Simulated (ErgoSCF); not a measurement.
**HF/def2-TZVP run of SiH3Br (SMILES [SiH3]Br)**

What is the energy change on altering one bond length of SiH3Br at HF/def2-TZVP? 

Program for the calculation: ErgoSCF 3.8.

4 further runs of the same task are left out: 2 that didn't finish, 2 set aside as unsound or not needed.

## (1) Starting point

The species is SiH3Br (5 atoms), meant as a singlet with charge 0. SMILES: `[SiH3]Br`. Geometry: relaxed at PBE0-D4/def2-TZVP.

Bond lengths: Si1–Br2 2.219 Å, Si1–H3 1.481 Å, Si1–H4 1.481 Å, Si1–H5 1.481 Å. Angles: Br2–Si1–H3 108.4°, Br2–Si1–H4 108.4°, Br2–Si1–H5 108.4°, H3–Si1–H4 110.5°, H3–Si1–H5 110.5°, H4–Si1–H5 110.5°.

## (2) A single-point energy at HF/def2-TZVP

Contents of job.ego:

```
set_nthreads(1)
tmpdir = "."
scf.use_diagonalization = 1
basis = "def2-TZVP"
scf.max_number_of_iterations = 120
scf.output_mulliken_pop = 1
molecule_inline
Si  -0.27858343   0.10601364  -0.08167396
Br   3.50170030  -1.33250258   1.02659372
H   -2.01170795  -0.19874250   2.09353309
H   -1.18211818  -1.38205120  -2.27196103
H   -0.02930965   2.80730154  -0.76649181
EOF
run "HF"
```

The basis set def2-TZVP is read from a file made from the Basis Set Exchange's data (not shown).

Launch:

```
$ ergo job.ego
```

What it wrote:

```text
[...]
INSC SCF_general constructor, number of basis functions: 103
[...]
INSC Energy   1 =      -1227.15406960246
[...]
INDE E_LUMO =          0.10446887919
[...]
INSC Energy  18 =      -2863.14887161991  ( diff     -0.000000000002274 )
[...]
RESC CONVERGED after  18 iterations.
RESC FINAL ENERGY:      -2863.14887161991
[...]
INSC SCF: dipole_moment_x [atomic units] =      -0.53753590
INSC SCF: dipole_moment_y [atomic units] =       0.20455128
INSC SCF: dipole_moment_z [atomic units] =      -0.15759408
[...]
```

Wall time 3.5 min (1 thread of Arm Neoverse N1, shared host); peak memory 0.31 GiB.

## (3) The distorted shape

Contents of ergo.in:

```
set_nthreads("env")
molecule_inline Angstrom
Si      -0.003994       0.292314       0.304465
Br       1.996446      -0.468916       0.890935
H       -0.921124       0.131044       1.455535
H       -0.625550      -0.731350      -1.202270
H        0.127916       1.721774      -0.057925
EOF
scf.use_diagonalization = 1
scf.max_number_of_iterations = 120
scf.output_mulliken_pop = 1
charge = 0
basis = "def2-TZVP"
tmpdir = "."
run "HF"
```

The basis set def2-TZVP is read from a file made from the Basis Set Exchange's data (not shown).

Launch:

```
$ ergo ergo.in
```

What it wrote:

```text
[...]
INSC SCF_general constructor, number of basis functions: 103
[...]
INSC Energy   1 =      -1226.57497046666
[...]
INDE E_LUMO =          0.09484522534
[...]
INSC Energy  18 =      -2863.10603350833  ( diff     -0.000000000002728 )
[...]
RESC CONVERGED after  18 iterations.
RESC FINAL ENERGY:      -2863.10603350833
[...]
INSC SCF: dipole_moment_x [atomic units] =      -0.38822028
INSC SCF: dipole_moment_y [atomic units] =       0.33736409
INSC SCF: dipole_moment_z [atomic units] =       0.08549533
[...]
```

Wall time 3.4 min (1 thread of Arm Neoverse N1, shared host); peak memory 0.31 GiB.

## (4) What came out

Level: HF/def2-TZVP.

| quantity | value |
| --- | --- |
| first shape: total energy | -2863.14887 Eh |
| first shape: dipole moment | 1.52 D |
| distorted shape: total energy | -2863.10603 Eh |
| distorted shape: dipole moment | 1.33 D |
| energy change with the Si1–H4 bond stretched from 1.481 to 1.925 Å | 1.166 eV |

What this shows: With the Si1–H4 bond stretched from 1.481 to 1.925 Å the energy rises by 1.17 eV (112 kJ/mol). The first shape isn't relaxed at this level, so the change isn't measured from a minimum. Mulliken charges (first shape) run from -0.30 on Br2 to +0.40 on Si1.
